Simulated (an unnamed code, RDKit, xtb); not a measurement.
# Isomers of C6H6FN, a sample narrowed down, part 2 of 2

A sample of isomers of C6H6FN is drawn. Aim: find which of them has the lowest free energy at 298.15 K, then its properties. The sample is small against all isomers, and the most stable one of this formula need not be in it.

xtb, the unnamed code and PySCF; isolated molecules.

## Step 9: Energies at the top level

Each finalist gets a single point at CCSD(T)/def2-SVP + MP2/def2-TZVPP - MP2/def2-SVP.

c648a, CCSD(T)/def2-SVP:

The input, input.yaml:

```yaml
crystal:
  periodic: [false, false, false]
  atoms:
    - symbol: C
      position_ang: [-1.717739, 1.226751, 0.073538]
    - symbol: C
      position_ang: [-0.492433, 0.360843, -0.086167]
    - symbol: C
      position_ang: [0.254328, -0.061476, 1.024606]
    - symbol: C
      position_ang: [1.383523, -0.864732, 0.812424]
    - symbol: C
      position_ang: [1.722517, -1.214725, -0.503755]
    - symbol: C
      position_ang: [-0.058772, -0.051762, -1.363063]
    - symbol: F
      position_ang: [-1.968829, 1.512284, 1.403861]
    - symbol: "N"
      position_ang: [1.017975, -0.818580, -1.577227]
    - symbol: H
      position_ang: [-1.586775, 2.186688, -0.477261]
    - symbol: H
      position_ang: [-2.610605, 0.715627, -0.354828]
    - symbol: H
      position_ang: [-0.057685, 0.243089, 2.033969]
    - symbol: H
      position_ang: [1.994530, -1.215976, 1.657559]
    - symbol: H
      position_ang: [2.606699, -1.846434, -0.702863]
    - symbol: H
      position_ang: [-0.621941, 0.260999, -2.263544]
basis:
  gaussian:
    orbitals: def2-SVP
correlation:
  method: ccsd_t
  frozen_orbitals: {H: 0, F: 1, C: 1, "N": 1}
```

Command:

```sh
$ dft run input.yaml --threads 4 --pin off --max-ram 7830MiB --events-out events.jsonl --progress --plain --runs-dir runs
```

Standard output, cut to the lines that bear on the results:

```text
Warning: RAYON_NUM_THREADS=4 ignored (pool sized by the plan → 4); use --threads N
Functional definition: HF
  name "HF"
[...]
1463 factors; integrals over basis functions are off by at most 1.4e-3 eV
[...]
mean field -10456.85369218 eV, -384.2822852777 hartree, gradient 1.5e-6 eV, S^2 0.000000; 0 other end points of the search recorded, 0 dependent functions left out; unrestricted orbitals would lower it
8 core orbitals not correlated: weight in the atoms' cores, before any rotation towards them, 1.000 or more for the frozen orbitals, at most 0.000 for the correlated occupied ones
reference -10456.85369218 eV, -384.2822852777 hartree; 21, 21 occupied and 113, 113 virtual orbitals, 1463 factors
second order -30.65145295 eV of doubles, -0.00000000 eV of singles
cycle   1  -30.78551622 eV  change   -1.3e-1 eV  update   1.3e-1
[...]
cycle   9  -31.84378065 eV  change   -8.5e-8 eV  update   3.7e-5
perturbative correction -1.25046155 eV, -0.0459536143 hartree
Total energy: -10489.94793438 eV, -385.4984762465 hartree
```

Run time: 31 s. Hardware: 4 threads of Arm Neoverse V1, shared host; peak memory 1.3 GiB.

## Step 10: c648a at MP2/def2-TZVPP

The input, input.yaml:

```yaml
crystal:
  periodic: [false, false, false]
  atoms:
    - {symbol: C, position_ang: [-1.717739, 1.226751, 0.073538]}
    - {symbol: C, position_ang: [-0.492433, 0.360843, -0.086167]}
    - {symbol: C, position_ang: [0.254328, -0.061476, 1.024606]}
    - {symbol: C, position_ang: [1.383523, -0.864732, 0.812424]}
    - {symbol: C, position_ang: [1.722517, -1.214725, -0.503755]}
    - {symbol: C, position_ang: [-0.058772, -0.051762, -1.363063]}
    - {symbol: F, position_ang: [-1.968829, 1.512284, 1.403861]}
    - {symbol: "N", position_ang: [1.017975, -0.818580, -1.577227]}
    - {symbol: H, position_ang: [-1.586775, 2.186688, -0.477261]}
    - {symbol: H, position_ang: [-2.610605, 0.715627, -0.354828]}
    - {symbol: H, position_ang: [-0.057685, 0.243089, 2.033969]}
    - {symbol: H, position_ang: [1.994530, -1.215976, 1.657559]}
    - {symbol: H, position_ang: [2.606699, -1.846434, -0.702863]}
    - {symbol: H, position_ang: [-0.621941, 0.260999, -2.263544]}
basis:
  gaussian:
    orbitals: def2-TZVPP
correlation:
  method: mp2
  frozen_orbitals: {H: 0, F: 1, C: 1, "N": 1}
```

Command:

```sh
$ dft run input.yaml --threads 4 --pin off --max-ram 7830MiB --events-out events.jsonl --progress --plain --runs-dir runs
```

Standard output:

```text
Warning: RAYON_NUM_THREADS=4 ignored (pool sized by the plan → 4); use --threads N
[... 2 set-up lines as earlier in the session ...]
  exchange = exact_x
  correlation = 0
2041 factors; integrals over basis functions are off by at most 1.0e-3 eV
mean field evaluation 1: about -10463.9728 eV, gradient 4.0e1 eV
mean field evaluation 2: about -10464.4097 eV, gradient 4.0e1 eV
mean field evaluation 4: about -10468.6856 eV, gradient 5.8e0 eV
mean field evaluation 8: about -10468.7759 eV, gradient 3.6e-1 eV
mean field -10468.77658359 eV, -384.7204434552 hartree, gradient 7.7e-6 eV, S^2 0.000000; 0 other end points of the search recorded, 0 dependent functions left out; unrestricted orbitals would lower it
mean field evaluation 16: about -10468.8428 eV, gradient 2.1e0 eV
8 core orbitals not correlated: weight in the atoms' cores, before any rotation towards them, 1.000 or more for the frozen orbitals, at most 0.000 for the correlated occupied ones
reference -10468.77658359 eV, -384.7204434552 hartree; 21, 21 occupied and 303, 303 virtual orbitals, 2041 factors
second order -37.99262114 eV of doubles, -0.00000000 eV of singles
Total energy: -10506.76920472 eV, -386.1166465297 hartree
```

It took 9 s on 4 threads of Arm Neoverse V1, shared host; peak memory 1.2 GiB.

## Step 11: c158b at CCSD(T)/def2-SVP

The input, input.yaml:

```yaml
crystal:
  periodic: [false, false, false]
  atoms:
    - {symbol: C, position_ang: [1.713089, 0.832404, 0.899985]}
    - {symbol: C, position_ang: [0.470443, 1.005129, 0.133199]}
    - {symbol: C, position_ang: [-0.746050, 0.617211, 0.968573]}
    - {symbol: C, position_ang: [-1.284836, -0.540073, 0.547358]}
    - {symbol: C, position_ang: [-0.524039, -1.122897, -0.616159]}
    - {symbol: C, position_ang: [0.372777, 0.038289, -1.084178]}
    - {symbol: F, position_ang: [-1.368265, -1.544426, -1.642043]}
    - {symbol: "N", position_ang: [2.699632, 0.688375, 1.515433]}
    - {symbol: H, position_ang: [0.433844, 2.071676, -0.180890]}
    - {symbol: H, position_ang: [-1.073860, 1.213445, 1.832284]}
    - {symbol: H, position_ang: [-2.146577, -1.052764, 0.999173]}
    - {symbol: H, position_ang: [0.062260, -2.017480, -0.299172]}
    - {symbol: H, position_ang: [1.358455, -0.278873, -1.470718]}
    - {symbol: H, position_ang: [-0.177670, 0.546074, -1.900652]}
basis:
  gaussian:
    orbitals: def2-SVP
correlation:
  method: ccsd_t
  frozen_orbitals: {H: 0, F: 1, C: 1, "N": 1}
```

Command:

```sh
$ dft run input.yaml --threads 4 --pin off --max-ram 7830MiB --events-out events.jsonl --progress --plain --runs-dir runs
```

Standard output, cut to the lines that bear on the results:

```text
Warning: RAYON_NUM_THREADS=4 ignored (pool sized by the plan → 4); use --threads N
[... 2 set-up lines as earlier in the session ...]
[...]
1461 factors; integrals over basis functions are off by at most 1.2e-3 eV
[...]
mean field -10456.22155239 eV, -384.2590545689 hartree, gradient 2.0e-6 eV, S^2 0.000000; 0 other end points of the search recorded, 0 dependent functions left out; unrestricted orbitals would lower it
8 core orbitals not correlated: weight in the atoms' cores, before any rotation towards them, 1.000 or more for the frozen orbitals, at most 0.000 for the correlated occupied ones
reference -10456.22155239 eV, -384.2590545689 hartree; 21, 21 occupied and 113, 113 virtual orbitals, 1461 factors
second order -30.72951639 eV of doubles, -0.00000000 eV of singles
cycle   1  -30.97397385 eV  change   -2.4e-1 eV  update   1.3e-1
[...]
cycle   9  -32.05892229 eV  change   -2.4e-5 eV  update   2.4e-5
perturbative correction -1.17821110 eV, -0.0432984593 hartree
Total energy: -10489.45868578 eV, -385.4804966921 hartree
```

Run time: 31 s. Hardware: 4 threads of Arm Neoverse V1, shared host; peak memory 1.3 GiB.

For c648a, c158b, c926a the log finds that unrestricted Hartree-Fock orbitals lie lower, a sign to watch the closed-shell reference there.

## Step 12: The ranking

Energies in kcal/mol from c648a; G adds the thermal terms to the CCSD(T)/def2-SVP + MP2/def2-TZVPP - MP2/def2-SVP energy. The columns left of the relaxed level are at the tight-binding geometries.

| label | SMILES | spin | GFN2-xTB | HF/STO-3G | r2SCAN-D4/def2-SVP | PBE-D3(BJ)/def2-SVP | HF/def2-SVP | MP2/def2-SVP | CCSD(T)/def2-SVP + MP2/def2-TZVPP - MP2/def2-SVP | G | share at equilibrium | T1 |
| --- | --- | --- | --- | --- | --- | --- | --- | --- | --- | --- | --- | --- |
| c648a | FCc1cccnc1 | singlet | 0.0 | 0.0 | 0.0 | 0.0 | 0.0 | 0.0 | 0.0 | 0.0 | 100.0 % | 0.012 |
| c158b | N#C[C@@H]1C=C[C@@H](F)C1 | singlet | 25.2 | -0.3 | 23.6 | 22.7 | 14.6 | 12.8 | 11.5 | 11.2 | < 0.1 % | 0.012 |
| c926a | N#CC=C1CC(F)C1 | singlet | 35.4 | 16.3 | 37.1 | 34.1 | 31.3 | 29.4 | 28.7 | 27.2 | < 0.1 % | 0.013 |

Lowest found: c648a, `FCc1cccnc1`, a singlet. Bond lengths: C1–C2 1.509 Å, C2–C3 1.404 Å, C3–C4 1.402 Å, C4–C5 1.403 Å, C2–C6 1.410 Å, C1–F7 1.384 Å, C5–N8 1.344 Å, C6–N8 1.339 Å, C1–H9 1.114 Å, C1–H10 1.114 Å, C3–H11 1.100 Å, C4–H12 1.100 Å, C5–H13 1.105 Å, C6–H14 1.107 Å. Some angles: C1–C2–C3 121.4°, C1–C2–C6 120.9°, C3–C2–C6 117.7°, C2–C1–F7 111.6°, C2–C3–C4 118.8°, C3–C4–C5 118.6°, C4–C5–N8 123.3°, C2–C6–N8 124.0°, C5–N8–C6 117.6°, C2–C1–H9 110.3°.

```xyz
14

C    -1.7177    1.2268    0.0735
C    -0.4924    0.3608   -0.0862
C     0.2543   -0.0615    1.0246
C     1.3835   -0.8647    0.8124
C     1.7225   -1.2147   -0.5038
C    -0.0588   -0.0518   -1.3631
F    -1.9688    1.5123    1.4039
N     1.0180   -0.8186   -1.5772
H    -1.5868    2.1867   -0.4773
H    -2.6106    0.7156   -0.3548
H    -0.0577    0.2431    2.0340
H     1.9945   -1.2160    1.6576
H     2.6067   -1.8464   -0.7029
H    -0.6219    0.2610   -2.2635
```

## Step 13: What came out

What follows sums up all 2 parts.

| quantity | value |
| --- | --- |
| lowest structure found | FCc1cccnc1, singlet |
| next finalist | N#C[C@@H]1C=C[C@@H](F)C1, singlet, 11.2 kcal/mol higher in G |
| share at equilibrium, among the finalists | 100.0 % |
| funnel | 25 starts, 24 minima at GFN2-xTB, 6 screening runs, 3 relaxed, 3 ranked |

What this shows: `FCc1cccnc1` comes out lowest. Among the finalists first place is clear (11.2 kcal/mol); structures outside the list aren't covered. GFN2-xTB, r2SCAN-D4/def2-SVP, PBE-D3(BJ)/def2-SVP, HF/def2-SVP and MP2/def2-SVP already put its bonding pattern lowest among the structures in one piece; HF/STO-3G favours the singlet N#C[C@@H]1C=C[C@@H](F)C1 (c158a, not a finalist). Lowest found is not proven lowest: the search is finite, and each finalist counts with one conformer. Only 13 drawn patterns were tried, so whole families of isomers are missing, and the result ranks this sample alone. The lowest isomer need not be the one that is made and kept in a bottle, which depends on barriers.
